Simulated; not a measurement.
# Zr3Ru: one candidate structure, part 2 of 2

Aim: relax Zr3Ru from this start, Li3N type (P6/mmm, No. 191), and see where it ends.

DFT r2SCAN, scalar-relativistic, plane waves, PAW. Earlier steps stand in the parts before.

### 4 Full relaxation

The input, input.yaml:

```yaml
crystal:
  lattice:
    - [4.8621348286, 0.0, 0.0]
    - [-2.4310674143, 4.2107322782, 0.0]
    - [0.0, 0.0, 4.8763254878]
  atoms:
    - { symbol: Zr, position: [0.0, 0.0, 0.5] }
    - { symbol: Zr, position: [0.3333333333, 0.6666666667, 0.0] }
    - { symbol: Zr, position: [0.6666666667, 0.3333333333, 0.0] }
    - { symbol: Ru, position: [0.0, 0.0, 0.0] }
basis:
  ecutwfc: 500
kpoints:
  mp_grid: { grid: [12, 12, 10] }
hamiltonian:
  xc: r2scan
scf:
  occupations: { method: gaussian, width: 0.1 }
output:
  forces: true
  stress: true
  eigenvalues: true
relax:
  adjacent_minimum: "off"
  f_tol: 0.01
  max_steps: 80
  cell: { stress_tol: 0.05 }
```

Started as:

```console
$ dft run input.yaml --threads 1 --pin off --max-ram 2560MiB --backend cpu --events-out ev --progress --plain --runs-dir out
```

Standard output:

```text
Warning: RAYON_NUM_THREADS=1 ignored (pool sized by the plan → 1); use --threads N
Engine: dft, x86_64-unknown-linux-gnu
Pseudopotentials: kind: paw
Pseudopotential: Zr, paw, valence charge 12, recommended cutoff 500 eV (meta_gga), Zr.paw
Pseudopotential: Ru, paw, valence charge 16, recommended cutoff 500 eV (meta_gga), Ru.paw
Functional definition: r2SCAN
  parameter k0 = 0.174
  parameter k1 = 0.065
  parameter a1 = 4.9479
  exchange = r2scan_x(k0 = k0, k1 = k1, a1 = a1)
  correlation = r2scan_c
Crystal: 4 atoms, lattice volume = 99.834 Å³
Basis set: ecut = 500 eV, 2543 PW (Γ), exchange–correlation on 144×144×144 points (64 copies of the dense FFT grid, shifted against one another)
Bands: 32, of which v1, the nominal top of the filled ones, is band 26 counted from 1 (25 counted from 0)
Symmetry: 24 space group operations
Space group: P6/mmm (ITA 191), of the structure as read, at distance tolerance 4.6e-5 Å
k-points: 114 of 1440
Non-local potential: Zr, projectors of the file, l = 0: 3, l = 1: 2, l = 2: 2, l = 3: 2
Non-local potential: Ru, projectors of the file, l = 0: 3, l = 1: 2, l = 2: 2, l = 3: 1
PAW form: soft (Blöchl's): semilocal exchange-correlation on the pseudo side does not see the compensation charge
PAW frozen core: Zr, regenerated for the run's functional (the file was generated under x = pbe(κ = 0.804, μ = 0.2195149727645171), c = pbe(β = 0.06672455060314922))
PAW frozen core: Ru, regenerated for the run's functional (the file was generated under x = pbe(κ = 0.804, μ = 0.2195149727645171), c = pbe(β = 0.06672455060314922))
PAW one-centre angular grid: Zr, 590 points (default); XC on 160 Gauss nodes
PAW one-centre angular grid: Ru, 590 points (default); XC on 160 Gauss nodes
Initial density: superposition of atomic densities (neutral atoms: chi_scale 0, normalization atom), corrected by the library's trained network
Initial wavefunctions: pseudopotential atomic-orbital guess
Functional: x = r2scan, c = r2scan; τ floored in thin density (d = 2e-4 eV/Å³)
SCF iter   1: F=—  HF=-18474.472230 eV  |F-HF|=—  |Δ(HF+E_count)|=         —  Δρ=9.63e-3  dr2=1.39e-1  dr2_τ=4.41e-2  ethr=1.77e-3  ⟨swp⟩=4.1  Hψ=12543  notcnv=0
preconditioner: auto → Kerker (q_TF=auto, 2.447 Å⁻¹)  [metal: Δε(μ)=0.010 eV  Ē_g=3.816 eV  σ=0.100 eV  W_gap=0.06  n_scr=20 (ndim 8)  ℏωp=16.6 eV  f_vac=0.000  D(μ)=4.82/eV (n_scr^D=40)]
SCF iter   2: F=—  HF=-18474.561644 eV  |F-HF|=—  |Δ(HF+E_count)|=   8.94e-2  Δρ=5.94e-3  dr2=2.39e-2  dr2_τ=4.14e-3  ethr=2.67e-4  ⟨swp⟩=2.0  Hψ=6310  notcnv=0  defer=105
SCF iter   3: F=—  HF=-18474.563885 eV  |F-HF|=—  |Δ(HF+E_count)|=   2.24e-3  Δρ=2.61e-3  dr2=1.24e-2  dr2_τ=8.23e-4  ethr=4.59e-5  ⟨swp⟩=2.0  Hψ=5865  notcnv=0  defer=105
SCF iter   4: F=—  HF=-18474.564440 eV  |F-HF|=—  |Δ(HF+E_count)|=   5.54e-4  Δρ=8.23e-4  dr2=8.27e-4  dr2_τ=4.40e-5  ethr=2.38e-5  ⟨swp⟩=2.0  Hψ=4693  notcnv=0  defer=105
SCF iter   5: F=—  HF=-18474.564681 eV  |F-HF|=—  |Δ(HF+E_count)|=   2.41e-4  Δρ=5.48e-4  dr2=7.07e-4  dr2_τ=5.40e-5  ethr=1.59e-6  ⟨swp⟩=2.0  Hψ=5340  notcnv=0  defer=105
SCF iter   6: F=—  HF=-18474.564646 eV  |F-HF|=—  |Δ(HF+E_count)|=   3.54e-5  Δρ=1.68e-4  dr2=6.02e-5  dr2_τ=3.88e-6  ethr=1.36e-6  ⟨swp⟩=2.0  Hψ=4387  notcnv=0  defer=105
SCF iter   7: F=—  HF=-18474.564654 eV  |F-HF|=—  |Δ(HF+E_count)|=   8.32e-6  Δρ=3.97e-5  dr2=2.12e-6  dr2_τ=1.14e-7  ethr=1.16e-7  ⟨swp⟩=2.0  Hψ=4764  notcnv=0  defer=104
SCF iter   8: F=—  HF=-18474.564655 eV  |F-HF|=—  |Δ(HF+E_count)|=   1.12e-6  Δρ=1.34e-5  dr2=3.20e-7  dr2_τ=1.55e-8  ethr=4.07e-9  ⟨swp⟩=2.0  Hψ=5901  notcnv=0  defer=104
SCF iter   9: F=-18474.564655 eV  HF=-18474.564655 eV  |F-HF|=6.04e-9  |Δ(HF+E_count)|=   1.31e-7  Δρ=4.61e-6  dr2=5.12e-8  dr2_τ=8.06e-10  ethr=1.92e-10  ⟨swp⟩=8.5  Hψ=14798  notcnv=0
SCF 1 converged in 9 iterations: F = -18474.564655 eV  dr2 = 5.12e-8
relax step   1: F+E_penalty+E_count = -18474.56465510 eV  Δ(F+E_penalty+E_count) = +0.000e0 eV  max|allowed force component| = 5.551e-17 eV/Å  Δτ_max = 0.0000 Å  P = -0.046 GPa  Ω = 99.834 Å³  (9 SCF iters, dr2 threshold 1.00e-7 eV, accepted)
Crystal: 4 atoms, lattice volume = 99.956 Å³
Initial density: handed on by an earlier stage of this run
Initial wavefunctions: those handed on with the density
iter 1 solved again at ethr=6.01e-6 eV; its pass at ethr=3.10e-3 eV (dr2=3.13e-3 eV) is discarded
SCF iter   1: F=—  HF=-18474.564193 eV  |F-HF|=—  |Δ(HF+E_count)|=         —  Δρ=1.05e-3  dr2=3.21e-3  dr2_τ=1.59e-3  ethr=6.01e-6  ⟨swp⟩=2.0  Hψ=17763  notcnv=0
preconditioner: auto → Kerker (q_TF=auto, 2.447 Å⁻¹)  [metal: Δε(μ)=0.004 eV  Ē_g=3.763 eV  σ=0.100 eV  W_gap=0.02  n_scr=20 (ndim 8)  ℏωp=16.6 eV  f_vac=0.000  D(μ)=4.93/eV (n_scr^D=58)]
SCF iter   2: F=—  HF=-18474.565463 eV  |F-HF|=—  |Δ(HF+E_count)|=   1.27e-3  Δρ=4.76e-4  dr2=2.96e-4  dr2_τ=1.34e-4  ethr=6.01e-6  ⟨swp⟩=2.0  Hψ=4739  notcnv=0
SCF iter   3: F=—  HF=-18474.565474 eV  |F-HF|=—  |Δ(HF+E_count)|=   1.04e-5  Δρ=1.87e-4  dr2=5.53e-5  dr2_τ=6.58e-6  ethr=5.69e-7  ⟨swp⟩=2.0  Hψ=4530  notcnv=0
SCF iter   4: F=—  HF=-18474.565474 eV  |F-HF|=—  |Δ(HF+E_count)|=   1.12e-7  Δρ=9.94e-5  dr2=1.82e-5  dr2_τ=7.86e-7  ethr=1.06e-7  ⟨swp⟩=1.7  Hψ=3919  notcnv=0
SCF iter   5: F=—  HF=-18474.565474 eV  |F-HF|=—  |Δ(HF+E_count)|=   8.83e-9  Δρ=2.83e-5  dr2=1.31e-6  dr2_τ=2.57e-8  ethr=3.51e-8  ⟨swp⟩=2.1  Hψ=4630  notcnv=0
SCF iter   6: F=-18474.565474 eV  HF=-18474.565474 eV  |F-HF|=1.80e-8  |Δ(HF+E_count)|=   3.99e-7  Δρ=6.09e-6  dr2=7.29e-8  dr2_τ=4.30e-9  ethr=7.69e-10  ⟨swp⟩=6.1  Hψ=15864  notcnv=0
SCF 2 converged in 6 iterations: F = -18474.565474 eV  dr2 = 7.29e-8
relax step   2: F+E_penalty+E_count = -18474.56547406 eV  Δ(F+E_penalty+E_count) = -8.190e-4 eV  max|allowed force component| = 7.401e-17 eV/Å  Δτ_max = 0.0000 Å  P = -0.140 GPa  Ω = 99.956 Å³  energy of the carried Pulay correction = -4.951e-5 eV  (6 SCF iters, dr2 threshold 4.00e-7 eV, accepted)
Crystal: 4 atoms, lattice volume = 99.715 Å³
iter 1 solved again at ethr=5.34e-7 eV; its pass at ethr=3.10e-3 eV (dr2=2.78e-4 eV) is discarded
SCF iter   1: F=—  HF=-18474.565166 eV  |F-HF|=—  |Δ(HF+E_count)|=         —  Δρ=3.42e-4  dr2=2.73e-4  dr2_τ=2.87e-4  ethr=5.34e-7  ⟨swp⟩=2.0  Hψ=17772  notcnv=0
preconditioner: auto → Kerker (q_TF=auto, 2.448 Å⁻¹)  [metal: Δε(μ)=0.001 eV  Ē_g=3.767 eV  σ=0.100 eV  W_gap=0.01  n_scr=20 (ndim 8)  ℏωp=16.6 eV  f_vac=0.000  D(μ)=4.89/eV (n_scr^D=40)]
SCF iter   2: F=—  HF=-18474.565613 eV  |F-HF|=—  |Δ(HF+E_count)|=   4.47e-4  Δρ=2.12e-4  dr2=7.65e-5  dr2_τ=1.95e-5  ethr=5.25e-7  ⟨swp⟩=2.4  Hψ=6279  notcnv=0
SCF iter   3: F=—  HF=-18474.565608 eV  |F-HF|=—  |Δ(HF+E_count)|=   5.31e-6  Δρ=6.36e-5  dr2=6.88e-6  dr2_τ=3.20e-7  ethr=1.47e-7  ⟨swp⟩=2.0  Hψ=4247  notcnv=0
SCF iter   4: F=—  HF=-18474.565609 eV  |F-HF|=—  |Δ(HF+E_count)|=   7.41e-7  Δρ=2.31e-5  dr2=1.55e-6  dr2_τ=8.94e-8  ethr=1.32e-8  ⟨swp⟩=2.2  Hψ=4642  notcnv=0
SCF iter   5: F=—  HF=-18474.565608 eV  |F-HF|=—  |Δ(HF+E_count)|=   2.13e-7  Δρ=9.73e-6  dr2=1.64e-7  dr2_τ=6.90e-9  ethr=2.98e-9  ⟨swp⟩=2.0  Hψ=4154  notcnv=0
SCF iter   6: F=-18474.565608 eV  HF=-18474.565608 eV  |F-HF|=1.49e-8  |Δ(HF+E_count)|=   5.78e-9  Δρ=3.98e-6  dr2=2.71e-8  dr2_τ=1.53e-9  ethr=1.36e-10  ⟨swp⟩=4.1  Hψ=11703  notcnv=0
SCF 3 converged in 6 iterations: F = -18474.565608 eV  dr2 = 2.71e-8
relax step   3: F+E_penalty+E_count = -18474.56560831 eV  Δ(F+E_penalty+E_count) = -1.342e-4 eV  max|allowed force component| = 5.320e-17 eV/Å  Δτ_max = 0.0000 Å  P = +0.105 GPa  Ω = 99.715 Å³  energy of the carried Pulay correction = +4.726e-5 eV  (6 SCF iters, dr2 threshold 7.09e-8 eV, accepted)
Crystal: 4 atoms, lattice volume = 99.816 Å³
iter 1 solved again at ethr=3.94e-8 eV; its pass at ethr=3.10e-3 eV (dr2=2.05e-5 eV) is discarded
SCF iter   1: F=—  HF=-18474.565520 eV  |F-HF|=—  |Δ(HF+E_count)|=         —  Δρ=1.05e-4  dr2=2.03e-5  dr2_τ=5.23e-5  ethr=3.94e-8  ⟨swp⟩=2.0  Hψ=17909  notcnv=0
preconditioner: auto → Kerker (q_TF=auto, 2.447 Å⁻¹)  [metal: Δε(μ)=0.013 eV  Ē_g=3.764 eV  σ=0.100 eV  W_gap=0.07  n_scr=20 (ndim 8)  ℏωp=16.6 eV  f_vac=0.000  D(μ)=4.90/eV (n_scr^D=46)]
SCF iter   2: F=—  HF=-18474.565603 eV  |F-HF|=—  |Δ(HF+E_count)|=   8.24e-5  Δρ=7.29e-5  dr2=9.47e-6  dr2_τ=1.87e-6  ethr=3.90e-8  ⟨swp⟩=2.0  Hψ=6177  notcnv=0
SCF iter   3: F=—  HF=-18474.565602 eV  |F-HF|=—  |Δ(HF+E_count)|=   6.43e-7  Δρ=2.68e-5  dr2=1.14e-6  dr2_τ=3.42e-8  ethr=1.82e-8  ⟨swp⟩=2.0  Hψ=4129  notcnv=0
SCF iter   4: F=—  HF=-18474.565602 eV  |F-HF|=—  |Δ(HF+E_count)|=   1.26e-8  Δρ=1.30e-5  dr2=2.79e-7  dr2_τ=2.04e-8  ethr=2.19e-9  ⟨swp⟩=2.0  Hψ=4771  notcnv=0
SCF iter   5: F=-18474.565602 eV  HF=-18474.565602 eV  |F-HF|=1.06e-8  |Δ(HF+E_count)|=   2.78e-8  Δρ=5.47e-6  dr2=3.42e-8  dr2_τ=2.40e-9  ethr=7.96e-11  ⟨swp⟩=3.0  Hψ=14490  notcnv=0
SCF 4 converged in 5 iterations: F = -18474.565602 eV  dr2 = 3.42e-8
relax step   4: F+E_penalty+E_count = -18474.56560189 eV  Δ(F+E_penalty+E_count) = +6.424e-6 eV  max|allowed force component| = 5.551e-17 eV/Å  Δτ_max = 0.0000 Å  P = -0.001 GPa  Ω = 99.816 Å³  energy of the carried Pulay correction = +6.620e-6 eV  (5 SCF iters, dr2 threshold 4.14e-8 eV, accepted)
Initial wavefunctions: pseudopotential atomic-orbital guess (no wavefunctions were taken with the density)
iter 1 solved again at ethr=1.31e-7 eV; its pass at ethr=3.10e-3 eV (dr2=6.81e-5 eV) is discarded
SCF iter   1: F=—  HF=-18474.565602 eV  |F-HF|=—  |Δ(HF+E_count)|=         —  Δρ=1.11e-5  dr2=4.40e-8  dr2_τ=1.10e-7  ethr=1.31e-7  ⟨swp⟩=3.7  Hψ=23772  notcnv=0
SCF iter   2: F=—  HF=-18474.565602 eV  |F-HF|=—  |Δ(HF+E_count)|=   2.76e-7  Δρ=5.74e-6  dr2=2.11e-8  dr2_τ=5.75e-9  ethr=8.47e-11  ⟨swp⟩=3.0  Hψ=7646  notcnv=0
SCF iter   3: F=—  HF=-18474.565602 eV  |F-HF|=—  |Δ(HF+E_count)|=   6.04e-9  Δρ=2.90e-6  dr2=7.82e-9  dr2_τ=1.27e-9  ethr=4.06e-11  ⟨swp⟩=2.0  Hψ=4114  notcnv=0
SCF iter   4: F=—  HF=-18474.565602 eV  |F-HF|=—  |Δ(HF+E_count)|=   1.45e-9  Δρ=8.32e-7  dr2=1.61e-9  dr2_τ=7.35e-11  ethr=1.50e-11  ⟨swp⟩=2.3  Hψ=5455  notcnv=0
SCF iter   5: F=—  HF=-18474.565602 eV  |F-HF|=—  |Δ(HF+E_count)|=  1.06e-10  Δρ=3.86e-7  dr2=2.10e-10  dr2_τ=3.65e-11  ethr=3.10e-12  ⟨swp⟩=2.0  Hψ=5626  notcnv=0
SCF iter   6: F=-18474.565602 eV  HF=-18474.565602 eV  |F-HF|=7.28e-12  |Δ(HF+E_count)|=  7.28e-12  Δρ=1.16e-7  dr2=1.86e-11  dr2_τ=2.99e-12  ethr=1.00e-12  ⟨swp⟩=3.1  Hψ=14048  notcnv=0
SCF 5 converged in 6 iterations: F = -18474.565602 eV  dr2 = 1.86e-11
relax step   5: F+E_penalty+E_count = -18474.56560225 eV  Δ(F+E_penalty+E_count) = -3.627e-7 eV  max|allowed force component| = 3.701e-17 eV/Å  Δτ_max = 0.0000 Å  P = -0.001 GPa  Ω = 99.816 Å³  stress off target by 3.36e-3 GPa  SCF on the basis re-selected at this cell (its energy is not comparable with the rows above)  (6 SCF iters)
basis re-selected at this cell: Δ(F+E_penalty+E_count) = -3.627e-7 eV, ΔP = +0.000 GPa vs the last step (what re-selecting the basis moved, of the pressure what is left beyond the Pulay correction that the steps carried, after the strain that the cell walked since its last selection, with what the two solves' SCF thresholds leave and, on support functions, any second-order correction that the steps lacked; it is no measure of the basis error at this ecutwfc). This SCF's stress stands 3.36e-3 GPa from its target on what of the cell is left free (relax.cell.stress_tol is 5.00e-2 GPa) and its largest allowed force component is 3.70e-17 eV/Å (relax.f_tol is 1.00e-2 eV/Å): within both
SCF converged after 6 iterations
Free energy (F): -18474.565602 eV
Harris-Foulkes:  -18474.565602 eV  (|F-HF|=7.28e-12)
Internal energy: -18474.541090 eV  (E = F + TS)
E sigma→0 (E₀):  -18474.553346 eV
Entropy (-TS):   -0.024512 eV (-6.128 meV/atom)
Fermi energy:    12.539574 eV
--- Per-component energies (eV) ---
  E_band       = -623.674098
  E_kinetic    = 1512.899241
  E_local      = -4909.131127  (includes V_loc(G=0)·N_el)
  E_nonlocal   = 585.229464
  E_hartree    = 1751.252453
  E_xc         = -649.237507
  E_vxc        = -898.251742  (∫ρ·V_xc dr)
  E_paw        = -12393.391222  (= ΣΔE_a)
  E_vpaw       = -473.768355  (= ΣTr[D̂ρ^β])
  E_aug_tail   = 0.000100  (compensation charges beyond the density's cutoff)
  E_vtau       = 56.843509  (kinetic-family band-sum trace: ∫τ·v_τ [+ j·A + Jᵃ·Aᵃ] dr)
  E_ewald      = -4371.357312
  E_core_change = -0.805181  (= ΣΔE_core)
  E_smearing   = -0.024512  (= −TS)
  E_closure    = 0.000000  (closes the sum)
  Σ components = -18474.565602   (vs F -18474.565602, Δ=0.00e0)
--- Forces (eV/Å), atoms counted from 1 ---
  atom   1  Zr    -0.00000000     0.00000000     0.00000000
  atom   2  Zr    -0.00000000     0.00000000     0.00000000
  atom   3  Zr    -0.00000000    -0.00000000     0.00000000
  atom   4  Ru     0.00000000     0.00000000     0.00000000
  max |Σ_I F_I| component: 1.85e-17 eV/Å
--- Stress (GPa, compression-positive) ---
        0.000898       0.000000       0.000000
        0.000000       0.000898       0.000000
        0.000000       0.000000      -0.003361
  P = ⅓ Tr σ = -0.0005 GPa (-0.005 kbar)
--- Band table (eV; the first three rows and the last of 114) ---
  k-point 0: bands = ["-62.1302", "-38.6532", "-38.2422", "-37.9276", "-31.7206", "-31.3154", "-31.3154", "-16.0279", "-16.0279", "-15.9703", "-15.9703", "-15.8969", "-15.5860", "-15.3227", "-14.9862", "-14.9862", "6.7363", "8.2659", "8.7897", "8.7897", "10.3317", "10.4137", "10.4137", "11.9199", "11.9199", "12.5490", "12.5490", "13.1946", "13.1946", "14.2220", "14.2220", "14.3817"]
  k-point 1: bands = ["-62.1302", "-38.6564", "-38.2423", "-37.9276", "-31.7111", "-31.3153", "-31.3153", "-16.0278", "-16.0278", "-15.9707", "-15.9707", "-15.9162", "-15.5910", "-15.3230", "-14.9865", "-14.9865", "6.8141", "8.4018", "8.8605", "8.8605", "10.3346", "10.4261", "10.4261", "11.8771", "11.8771", "12.3214", "12.3214", "13.3736", "13.3736", "14.2107", "14.3030", "14.3030"]
  k-point 2: bands = ["-62.1301", "-38.6648", "-38.2424", "-37.9275", "-31.6864", "-31.3152", "-31.3152", "-16.0277", "-16.0277", "-15.9718", "-15.9718", "-15.9684", "-15.6018", "-15.3240", "-14.9873", "-14.9873", "7.0172", "8.7900", "9.0645", "9.0645", "10.3541", "10.4627", "10.4627", "11.7433", "11.7433", "11.9533", "11.9533", "13.5776", "13.5776", "13.8180", "14.5505", "14.5505"]
  k-point 113: bands = ["-62.1299", "-38.6864", "-38.0902", "-38.0902", "-31.6214", "-31.3090", "-31.3090", "-16.2349", "-16.0505", "-15.9902", "-15.9902", "-15.5048", "-15.5048", "-15.4653", "-15.4653", "-14.8337", "8.9322", "8.9401", "8.9401", "9.4018", "9.4018", "10.1392", "11.3316", "11.3316", "11.4562", "12.7636", "12.7636", "13.8864", "13.9547", "14.1152", "14.1152", "14.4651"]
--- Relaxed structure (4 steps of the walk, 4 accepted, 1 SCFs on fresh bases) ---
  F+E_penalty+E_count = -18474.56560225 eV   max|allowed force component| = 3.701e-17 eV/Å   (the final SCF, on the basis selected at the relaxed cell)
  cell:  # Å, volume = 99.8164 Å³
    - [4.870230251616238, 1.0092801143587789e-34, 0.0]
    - [-2.435115125808119, 4.217743120179141, 0.0]
    - [0.0, 0.0, 4.8592845979944395]
  atoms:
    - { symbol: Zr, position: [-1.0755137543466265e-35, -3.8711053694405166e-35, 0.5] }
    - { symbol: Zr, position: [0.3333333333333333, 0.6666666666666667, 0.0] }
    - { symbol: Zr, position: [0.6666666666666667, 0.3333333333333333, 0.0] }
    - { symbol: Ru, position: [-2.7373265159748492e-36, 3.2159952299967374e-36, 0.0] }
```

Run time: 2.7 min. Hardware: 1 thread of Intel Xeon Platinum 8488C (Sapphire Rapids), shared host; peak memory 0.84 GiB.

The steps of the relaxation:

```
step  energy from step 1 (eV/cell)  largest force component (eV/Å)  pressure (GPa)  volume (Å³)
   1                        0.0000                          0.0000           -0.05        99.83
   2                       -0.0008                          0.0000           -0.14        99.96
   3                       -0.0010                          0.0000            0.10        99.72
   4                       -0.0009                          0.0000            0.00        99.82
   5                       -0.0009                          0.0000            0.00        99.82
```

Step 1 is the start. Step 5 repeats the geometry before it on a plane-wave basis chosen anew for that cell, so its energy need not be comparable with the rows above.

|  | before | after | change |
| --- | --- | --- | --- |
| a (Å) | 4.862 | 4.870 | +0.2 % |
| b (Å) | 4.862 | 4.870 | +0.2 % |
| c (Å) | 4.876 | 4.859 | -0.3 % |
| volume (Å³/atom) | 24.96 | 24.95 | 0.0 % |
| shortest distance (Å) | 2.438 | 2.430 | -0.3 % |
| space group (0.01 Å) | P6/mmm | P6/mmm | same |

The run keeps the 24 symmetry operations of the start, so it could not have lowered the symmetry.

### 5 Results

This closing draws on all 2 parts. Changes of volume or cell count from the first structure of part 1.

Formation energies count from the elements, computed with the same settings in runs not shown here.

| quantity | value |
| --- | --- |
| cell | a = 4.870 Å, b = 4.870 Å, c = 4.859 Å, α = 90.00°, β = 90.00°, γ = 120.00° |
| space group | P6/mmm (No. 191) |
| volume | 24.95 Å³/atom |
| gap on the mesh | none (metal) |
| formation energy from the elements | +0.306 eV/atom |

What this shows: The space group stayed P6/mmm, and from the first guess the volume went from 16.15 to 24.95 Å³/atom. The formation energy of +0.31 eV/atom is positive, so the elements lie lower than this structure; another structure of the compound can lie lower.
